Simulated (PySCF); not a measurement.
# C3H9GaSi: core binding energies at several levels of theory, part 2 of 3

PySCF 2.14.0. Atoms count from 0. The steps go on from the part before.

## 6. Core holes by ΔSCF: PBE, X2C

What the job is given:

```
{"job": {"kind": "xps", "xc": "PBE"}, "charge": 0, "multiplicity": 1}
C      1.039295    -0.214121     0.886940
C      1.098789     1.110174     0.105704
Ga    -0.706549     1.421747    -0.671264
C     -1.584511    -0.354481    -0.487172
Si    -0.119613    -1.431964    -0.006953
H      2.037183    -0.652805     1.058864
H      0.607765    -0.045465     1.890706
H      1.782795     1.015053    -0.759920
H      1.494112     1.948148     0.702391
H     -1.314952     2.718906    -1.312569
H     -2.148264    -0.682158    -1.373368
H     -2.304202    -0.292359     0.350500
H      0.556158    -1.942597    -1.246586
H     -0.451390    -2.611367     0.856713
```

Method: delta-SCF UKS PBE, pcX-2 on the ionised atom, pcseg-1 elsewhere, spin-free X2C.

The log of the run:

```text
ground state, core basis on atom 0 (C), 163 functions
  cycle   1  E = -2348.83209569  |g| = 6.94e-01
  cycle   2  E = -2348.49271247  |g| = 1.26e+00
  cycle   3  E = -2348.96069424  |g| = 1.14e-01
  cycle   4  E = -2348.96493522  |g| = 3.97e-02
  cycle   5  E = -2348.96529725  |g| = 2.01e-02
  cycle   6  E = -2348.96540933  |g| = 5.26e-03
  cycle   7  E = -2348.96541983  |g| = 5.86e-04
  cycle   8  E = -2348.96541641  |g| = 3.07e-04
  E(ground) = -2348.96983218 Eh
hole in C 1s of atom 0
  cycle   1  E = -2337.76656284  |g| = 1.53e+00
  cycle   2  E = -2336.55914975  |g| = 2.16e+00
  cycle   3  E = -2338.27913137  |g| = 3.62e-01
  cycle   4  E = -2338.32418578  |g| = 1.75e-01
  cycle   5  E = -2338.33833316  |g| = 7.73e-02
  cycle   6  E = -2338.34147768  |g| = 1.04e-02
  cycle   7  E = -2338.34153570  |g| = 4.07e-03
  cycle   8  E = -2338.34154363  |g| = 1.46e-03
  cycle   9  E = -2338.34154541  |g| = 3.65e-04
  E(ion) = -2338.34600277 Eh   <S^2> = 0.7613   hole on atom = 1.000   binding energy = 289.089 eV
ground state, core basis on atom 1 (C), 163 functions
  cycle   1  E = -2348.96582536  |g| = 7.28e-02
  cycle   2  E = -2348.96569793  |g| = 2.80e-02
  cycle   3  E = -2348.96553608  |g| = 3.74e-02
  cycle   4  E = -2348.96588919  |g| = 3.30e-03
  cycle   5  E = -2348.96589333  |g| = 6.05e-04
  cycle   6  E = -2348.96589389  |g| = 1.29e-04
  E(ground) = -2348.97038051 Eh
hole in C 1s of atom 1
  cycle   1  E = -2337.76441665  |g| = 1.53e+00
  cycle   2  E = -2336.49804275  |g| = 2.19e+00
  cycle   3  E = -2338.28227729  |g| = 3.65e-01
  cycle   4  E = -2338.32463064  |g| = 1.95e-01
  cycle   5  E = -2338.34279370  |g| = 8.15e-02
  cycle   6  E = -2338.34638088  |g| = 1.12e-02
  cycle   7  E = -2338.34644447  |g| = 4.57e-03
  cycle   8  E = -2338.34645414  |g| = 1.35e-03
  cycle   9  E = -2338.34645543  |g| = 3.75e-04
  E(ion) = -2338.35106048 Eh   <S^2> = 0.7619   hole on atom = 1.000   binding energy = 288.966 eV
ground state, core basis on atom 3 (C), 163 functions
  cycle   1  E = -2348.96595748  |g| = 7.32e-02
  cycle   2  E = -2348.96568076  |g| = 3.81e-02
  cycle   3  E = -2348.96545326  |g| = 4.73e-02
  cycle   4  E = -2348.96607181  |g| = 3.20e-03
  cycle   5  E = -2348.96607558  |g| = 5.87e-04
  cycle   6  E = -2348.96607773  |g| = 1.33e-04
  E(ground) = -2348.97054432 Eh
hole in C 1s of atom 3
  cycle   1  E = -2337.77552211  |g| = 1.53e+00
  cycle   2  E = -2336.59736633  |g| = 2.13e+00
  cycle   3  E = -2338.29919313  |g| = 3.65e-01
  cycle   4  E = -2338.34174087  |g| = 1.94e-01
  cycle   5  E = -2338.36017165  |g| = 7.79e-02
  cycle   6  E = -2338.36353162  |g| = 1.06e-02
  cycle   7  E = -2338.36359853  |g| = 3.27e-03
  cycle   8  E = -2338.36360583  |g| = 6.38e-04
  cycle   9  E = -2338.36360354  |g| = 3.74e-04
  E(ion) = -2338.36798687 Eh   <S^2> = 0.7618   hole on atom = 1.000   binding energy = 288.510 eV
ground state, core basis on atom 4 (Si), 174 functions
  cycle   1  E = -2349.03263699  |g| = 2.67e-01
  cycle   2  E = -2349.03257779  |g| = 4.81e-02
  cycle   3  E = -2349.03225440  |g| = 5.22e-02
  cycle   4  E = -2349.03282093  |g| = 1.59e-02
  cycle   5  E = -2349.03288743  |g| = 2.33e-03
  cycle   6  E = -2349.03289039  |g| = 3.95e-04
  E(ground) = -2349.03772123 Eh
hole in Si 1s of atom 4
  cycle   1  E = -2280.22880477  |g| = 4.42e+00
  cycle   2  E = -2279.87054130  |g| = 2.46e+00
  cycle   3  E = -2280.69442890  |g| = 9.65e-01
  cycle   4  E = -2281.24867536  |g| = 3.45e-01
  cycle   5  E = -2281.31739018  |g| = 1.03e-01
  cycle   6  E = -2281.32172113  |g| = 5.06e-02
  cycle   7  E = -2281.32312383  |g| = 8.80e-03
  cycle   8  E = -2281.32316023  |g| = 4.10e-03
  cycle   9  E = -2281.32316823  |g| = 8.61e-04
  cycle  10  E = -2281.32316966  |g| = 3.04e-04
  E(ion) = -2281.32781584 Eh   <S^2> = 0.7515   hole on atom = 1.000   binding energy = 1842.480 eV
hole in Si 2p of atom 4
  cycle   1  E = -2344.81517262  |g| = 1.24e+00
  cycle   2  E = -2344.42307535  |g| = 1.34e+00
  cycle   3  E = -2345.09048914  |g| = 2.98e-01
  cycle   4  E = -2345.14624518  |g| = 1.09e-01
  cycle   5  E = -2345.15047790  |g| = 6.76e-02
  cycle   6  E = -2345.15314117  |g| = 4.70e-03
  cycle   7  E = -2345.15314909  |g| = 1.37e-03
  cycle   8  E = -2345.15314966  |g| = 8.44e-04
  cycle   9  E = -2345.15314916  |g| = 1.21e-04
  E(ion) = -2345.15781258 Eh   <S^2> = 0.7518   hole on atom = 1.002   binding energy = 105.578 eV
  2p3/2 = 105.359 eV   2p1/2 = 105.982 eV
```

It took 26 s on 1 thread of Arm Neoverse V1, shared host; peak memory 0.64 GiB.

Binding energies by hole, beside the orbital energy of the ground state; the difference holds orbital relaxation and, for a density functional, its self-interaction error:

| hole | stands for | environment | ΔSCF (eV; 2p as the shell's mean) | −ε (eV) | ⟨S²⟩ |
| --- | --- | --- | --- | --- | --- |
| C1s on C0 | C0 | sp3 CH2 bonded to Si | 289.09 | 268.8 | 0.761 |
| C1s on C1 | C1 | sp3 CH2 bonded to Ga | 288.97 | 268.9 | 0.762 |
| C1s on C3 | C3 | sp3 CH2 bonded to Ga and Si | 288.51 | 268.6 | 0.762 |
| Si1s on Si4 | Si4 | silicon bonded to 2 C, 2 H, in a 5-membered ring | 1842.48 | 1782.9 | 0.751 |
| Si2p on Si4 | Si4 | silicon bonded to 2 C, 2 H, in a 5-membered ring | 105.57 | 93.5 | 0.752 |

With the spin-orbit splitting: Si4 2p3/2 105.36, 2p1/2 105.98 eV. The table gives each 2p level as the mean over the whole 2p shell (two parts 2p3/2, one part 2p1/2), which differs a little from the single hole in the log.

## 7. Core-electron binding energies: HF, X2C

Settings changed since step 6:

```diff
@@ -1,2 +1,2 @@
-{"job": {"kind": "xps", "xc": "PBE"}, "charge": 0, "multiplicity": 1}
+{"job": {"kind": "xps", "xc": "HF"}, "charge": 0, "multiplicity": 1}
 C      1.039295    -0.214121     0.886940
```

With the program's defaults for keys left out, this is: delta-SCF UKS HF, pcX-2 on the ionised atom, pcseg-1 elsewhere, spin-free X2C.

The log of the run:

```text
ground state, core basis on atom 0 (C), 163 functions
  cycle   1  E = -2346.40260870  |g| = 3.34e-01
  cycle   2  E = -2346.45212884  |g| = 8.85e-02
  cycle   3  E = -2346.45642161  |g| = 2.29e-02
  cycle   4  E = -2346.45659992  |g| = 5.34e-03
  cycle   5  E = -2346.45661444  |g| = 1.48e-03
  cycle   6  E = -2346.45661572  |g| = 3.73e-04
  E(ground) = -2346.45661572 Eh
hole in C 1s of atom 0
  cycle   1  E = -2335.24298697  |g| = 1.50e+00
  cycle   2  E = -2335.57935103  |g| = 8.23e-01
  cycle   3  E = -2335.80875227  |g| = 1.10e-01
  cycle   4  E = -2335.81411546  |g| = 2.13e-02
  cycle   5  E = -2335.81474017  |g| = 1.31e-02
  cycle   6  E = -2335.81511463  |g| = 6.61e-03
  cycle   7  E = -2335.81521605  |g| = 2.24e-03
  cycle   8  E = -2335.81522698  |g| = 6.06e-04
  cycle   9  E = -2335.81522757  |g| = 2.54e-04
  E(ion) = -2335.81522757 Eh   <S^2> = 0.7881   hole on atom = 1.000   binding energy = 289.567 eV
ground state, core basis on atom 1 (C), 163 functions
  cycle   1  E = -2346.45757964  |g| = 2.78e-02
  cycle   2  E = -2346.45767981  |g| = 5.18e-03
  cycle   3  E = -2346.45768680  |g| = 2.17e-03
  cycle   4  E = -2346.45768815  |g| = 3.71e-04
  E(ground) = -2346.45768815 Eh
hole in C 1s of atom 1
  cycle   1  E = -2335.24273986  |g| = 1.50e+00
  cycle   2  E = -2335.57017217  |g| = 8.51e-01
  cycle   3  E = -2335.81575480  |g| = 1.11e-01
  cycle   4  E = -2335.82130936  |g| = 2.21e-02
  cycle   5  E = -2335.82197600  |g| = 1.38e-02
  cycle   6  E = -2335.82236354  |g| = 7.46e-03
  cycle   7  E = -2335.82249951  |g| = 2.55e-03
  cycle   8  E = -2335.82251477  |g| = 7.04e-04
  cycle   9  E = -2335.82251566  |g| = 2.82e-04
  E(ion) = -2335.82251566 Eh   <S^2> = 0.7909   hole on atom = 1.000   binding energy = 289.398 eV
ground state, core basis on atom 3 (C), 163 functions
  cycle   1  E = -2346.45734200  |g| = 3.18e-02
  cycle   2  E = -2346.45750467  |g| = 8.19e-03
  cycle   3  E = -2346.45752201  |g| = 3.51e-03
  cycle   4  E = -2346.45752582  |g| = 5.55e-04
  cycle   5  E = -2346.45752604  |g| = 1.66e-04
  E(ground) = -2346.45752604 Eh
hole in C 1s of atom 3
  cycle   1  E = -2335.25679066  |g| = 1.50e+00
  cycle   2  E = -2335.58779496  |g| = 8.50e-01
  cycle   3  E = -2335.83445493  |g| = 1.08e-01
  cycle   4  E = -2335.83953290  |g| = 2.09e-02
  cycle   5  E = -2335.84012894  |g| = 1.31e-02
  cycle   6  E = -2335.84045058  |g| = 7.01e-03
  cycle   7  E = -2335.84056727  |g| = 2.06e-03
  cycle   8  E = -2335.84057693  |g| = 5.33e-04
  cycle   9  E = -2335.84057744  |g| = 1.89e-04
  E(ion) = -2335.84057744 Eh   <S^2> = 0.7878   hole on atom = 1.000   binding energy = 288.902 eV
ground state, core basis on atom 4 (Si), 174 functions
  cycle   1  E = -2346.52368253  |g| = 7.32e-02
  cycle   2  E = -2346.52390037  |g| = 8.93e-03
  cycle   3  E = -2346.52391657  |g| = 3.68e-03
  cycle   4  E = -2346.52392050  |g| = 8.02e-04
  cycle   5  E = -2346.52392086  |g| = 2.12e-04
  E(ground) = -2346.52392086 Eh
hole in Si 1s of atom 4
  cycle   1  E = -2277.60318241  |g| = 4.32e+00
  cycle   2  E = -2278.54364910  |g| = 1.02e+00
  cycle   3  E = -2278.65767629  |g| = 9.90e-02
  cycle   4  E = -2278.66124807  |g| = 2.19e-02
  cycle   5  E = -2278.66153872  |g| = 5.62e-03
  cycle   6  E = -2278.66158649  |g| = 2.67e-03
  cycle   7  E = -2278.66159909  |g| = 1.57e-03
  cycle   8  E = -2278.66160577  |g| = 7.44e-04
  cycle   9  E = -2278.66160762  |g| = 2.43e-04
  E(ion) = -2278.66160762 Eh   <S^2> = 0.7550   hole on atom = 1.000   binding energy = 1846.628 eV
hole in Si 2p of atom 4
  cycle   1  E = -2342.31521763  |g| = 1.21e+00
  cycle   2  E = -2342.60129966  |g| = 4.20e-01
  cycle   3  E = -2342.64140460  |g| = 3.55e-02
  cycle   4  E = -2342.64223188  |g| = 1.31e-02
  cycle   5  E = -2342.64242379  |g| = 6.12e-03
  cycle   6  E = -2342.64250591  |g| = 3.10e-03
  cycle   7  E = -2342.64252897  |g| = 1.63e-03
  cycle   8  E = -2342.64253649  |g| = 5.71e-04
  cycle   9  E = -2342.64253730  |g| = 1.87e-04
  E(ion) = -2342.64253730 Eh   <S^2> = 0.7622   hole on atom = 1.002   binding energy = 105.618 eV
  2p3/2 = 105.430 eV   2p1/2 = 106.024 eV
```

Run time: 37 s. Hardware: 1 thread of Arm Neoverse V1, shared host; peak memory 0.64 GiB.

The holes in one table. −ε is the ground-state orbital energy:

| hole | stands for | environment | ΔSCF (eV; 2p as the shell's mean) | −ε (eV) | ⟨S²⟩ |
| --- | --- | --- | --- | --- | --- |
| C1s on C0 | C0 | sp3 CH2 bonded to Si | 289.57 | 305.1 | 0.788 |
| C1s on C1 | C1 | sp3 CH2 bonded to Ga | 289.40 | 305.2 | 0.791 |
| C1s on C3 | C3 | sp3 CH2 bonded to Ga and Si | 288.90 | 304.8 | 0.788 |
| Si1s on Si4 | Si4 | silicon bonded to 2 C, 2 H, in a 5-membered ring | 1846.63 | 1875.4 | 0.755 |
| Si2p on Si4 | Si4 | silicon bonded to 2 C, 2 H, in a 5-membered ring | 105.63 | 114.5 | 0.762 |

With the spin-orbit splitting: Si4 2p3/2 105.43, 2p1/2 106.02 eV. The table gives each 2p level as the mean over the whole 2p shell (two parts 2p3/2, one part 2p1/2), which differs a little from the single hole in the log.

## 8. X-ray photoelectron lines: SCAN, X2C

Settings changed since step 7:

```diff
@@ -1,2 +1,2 @@
-{"job": {"kind": "xps", "xc": "HF"}, "charge": 0, "multiplicity": 1}
+{"job": {"kind": "xps", "basis": "pcX-1"}, "charge": 0, "multiplicity": 1}
 C      1.039295    -0.214121     0.886940
```

Level: delta-SCF UKS SCAN, pcX-1 on the ionised atom, pcseg-1 elsewhere, spin-free X2C.

The log of the run:

```text
ground state, core basis on atom 0 (C), 142 functions
  cycle   1  E = -2349.30047045  |g| = 6.39e-01
  cycle   2  E = -2349.12101103  |g| = 9.88e-01
  cycle   3  E = -2349.40998261  |g| = 8.10e-02
  cycle   4  E = -2349.41221337  |g| = 2.72e-02
  cycle   5  E = -2349.41239348  |g| = 1.23e-02
  cycle   6  E = -2349.41243583  |g| = 4.03e-03
  cycle   7  E = -2349.41244257  |g| = 7.31e-04
  cycle   8  E = -2349.41244407  |g| = 1.47e-04
  E(ground) = -2349.70700950 Eh
hole in C 1s of atom 0
  cycle   1  E = -2338.18280505  |g| = 1.51e+00
  cycle   2  E = -2337.40196582  |g| = 1.86e+00
  cycle   3  E = -2338.70743986  |g| = 3.49e-01
  cycle   4  E = -2338.75509386  |g| = 1.03e-01
  cycle   5  E = -2338.75915141  |g| = 5.88e-02
  cycle   6  E = -2338.76108702  |g| = 8.43e-03
  cycle   7  E = -2338.76112992  |g| = 3.31e-03
  cycle   8  E = -2338.76114022  |g| = 1.57e-03
  cycle   9  E = -2338.76114033  |g| = 9.21e-04
  cycle  10  E = -2338.76114196  |g| = 3.02e-04
  E(ion) = -2339.05488826 Eh   <S^2> = 0.7691   hole on atom = 1.000   binding energy = 289.859 eV
ground state, core basis on atom 1 (C), 142 functions
  cycle   1  E = -2349.41268182  |g| = 4.33e-02
  cycle   2  E = -2349.41223175  |g| = 5.86e-02
  cycle   3  E = -2349.41310360  |g| = 3.40e-03
  cycle   4  E = -2349.41310530  |g| = 2.66e-03
  cycle   5  E = -2349.41310772  |g| = 6.51e-04
  cycle   6  E = -2349.41310757  |g| = 8.16e-05
  E(ground) = -2349.70745062 Eh
hole in C 1s of atom 1
  cycle   1  E = -2338.17967265  |g| = 1.51e+00
  cycle   2  E = -2337.34237534  |g| = 1.90e+00
  cycle   3  E = -2338.70878605  |g| = 3.56e-01
  cycle   4  E = -2338.75646126  |g| = 1.25e-01
  cycle   5  E = -2338.76317007  |g| = 6.54e-02
  cycle   6  E = -2338.76560771  |g| = 8.49e-03
  cycle   7  E = -2338.76565084  |g| = 3.64e-03
  cycle   8  E = -2338.76566116  |g| = 1.61e-03
  cycle   9  E = -2338.76566145  |g| = 9.25e-04
  cycle  10  E = -2338.76566193  |g| = 3.13e-04
  E(ion) = -2339.05923202 Eh   <S^2> = 0.7702   hole on atom = 1.000   binding energy = 289.753 eV
ground state, core basis on atom 3 (C), 142 functions
  cycle   1  E = -2349.41191215  |g| = 4.44e-02
  cycle   2  E = -2349.41098400  |g| = 7.08e-02
  cycle   3  E = -2349.41238631  |g| = 4.94e-03
  cycle   4  E = -2349.41238935  |g| = 3.32e-03
  cycle   5  E = -2349.41239239  |g| = 5.12e-04
  cycle   6  E = -2349.41239094  |g| = 7.55e-05
  E(ground) = -2349.70699662 Eh
hole in C 1s of atom 3
  cycle   1  E = -2338.19135210  |g| = 1.51e+00
  cycle   2  E = -2337.39047167  |g| = 1.86e+00
  cycle   3  E = -2338.72448186  |g| = 3.57e-01
  cycle   4  E = -2338.77204643  |g| = 1.32e-01
  cycle   5  E = -2338.77998613  |g| = 6.35e-02
  cycle   6  E = -2338.78230195  |g| = 8.50e-03
  cycle   7  E = -2338.78234822  |g| = 3.08e-03
  cycle   8  E = -2338.78235268  |g| = 1.00e-03
  cycle   9  E = -2338.78235826  |g| = 3.66e-04
  E(ion) = -2339.07564851 Eh   <S^2> = 0.7692   hole on atom = 1.000   binding energy = 289.294 eV
ground state, core basis on atom 4 (Si), 154 functions
  cycle   1  E = -2349.50985767  |g| = 1.83e-01
  cycle   2  E = -2349.50940943  |g| = 5.86e-02
  cycle   3  E = -2349.50887085  |g| = 6.90e-02
  cycle   4  E = -2349.51026557  |g| = 6.85e-03
  cycle   5  E = -2349.51027626  |g| = 1.79e-03
  cycle   6  E = -2349.51027392  |g| = 2.07e-04
  E(ground) = -2349.76306207 Eh
hole in Si 1s of atom 4
  cycle   1  E = -2280.60336783  |g| = 4.35e+00
  cycle   2  E = -2280.71179730  |g| = 2.11e+00
  cycle   3  E = -2281.33476322  |g| = 7.16e-01
  cycle   4  E = -2281.63594051  |g| = 2.20e-01
  cycle   5  E = -2281.66572138  |g| = 5.17e-02
  cycle   6  E = -2281.66647365  |g| = 3.53e-02
  cycle   7  E = -2281.66720804  |g| = 4.61e-03
  cycle   8  E = -2281.66721734  |g| = 2.40e-03
  cycle   9  E = -2281.66721974  |g| = 8.37e-04
  cycle  10  E = -2281.66721882  |g| = 2.55e-04
  E(ion) = -2281.92869680 Eh   <S^2> = 0.7524   hole on atom = 1.000   binding energy = 1845.867 eV
hole in Si 2p of atom 4
  cycle   1  E = -2345.25995343  |g| = 1.23e+00
  cycle   2  E = -2345.10233127  |g| = 1.11e+00
  cycle   3  E = -2345.55167402  |g| = 2.33e-01
  cycle   4  E = -2345.58637834  |g| = 6.90e-02
  cycle   5  E = -2345.58842491  |g| = 3.76e-02
  cycle   6  E = -2345.58926774  |g| = 4.15e-03
  cycle   7  E = -2345.58927416  |g| = 1.41e-03
  cycle   8  E = -2345.58927663  |g| = 5.48e-04
  cycle   9  E = -2345.58927580  |g| = 1.97e-04
  E(ion) = -2345.85420559 Eh   <S^2> = 0.7522   hole on atom = 1.002   binding energy = 106.365 eV
  2p3/2 = 106.167 eV   2p1/2 = 106.787 eV
```

Wall time 37 s (1 thread of Arm Neoverse V1, shared host); peak memory 0.56 GiB.

Binding energies by hole, beside the orbital energy of the ground state; the difference holds orbital relaxation and, for a density functional, its self-interaction error:

| hole | stands for | environment | ΔSCF (eV; 2p as the shell's mean) | −ε (eV) | ⟨S²⟩ |
| --- | --- | --- | --- | --- | --- |
| C1s on C0 | C0 | sp3 CH2 bonded to Si | 289.86 | 273.2 | 0.769 |
| C1s on C1 | C1 | sp3 CH2 bonded to Ga | 289.75 | 273.3 | 0.770 |
| C1s on C3 | C3 | sp3 CH2 bonded to Ga and Si | 289.29 | 273.0 | 0.769 |
| Si1s on Si4 | Si4 | silicon bonded to 2 C, 2 H, in a 5-membered ring | 1845.87 | 1792.9 | 0.752 |
| Si2p on Si4 | Si4 | silicon bonded to 2 C, 2 H, in a 5-membered ring | 106.37 | 95.7 | 0.752 |

With the spin-orbit splitting: Si4 2p3/2 106.17, 2p1/2 106.79 eV. The table gives each 2p level as the mean over the whole 2p shell (two parts 2p3/2, one part 2p1/2), which differs a little from the single hole in the log.

(Continued in part 3 of 3.)
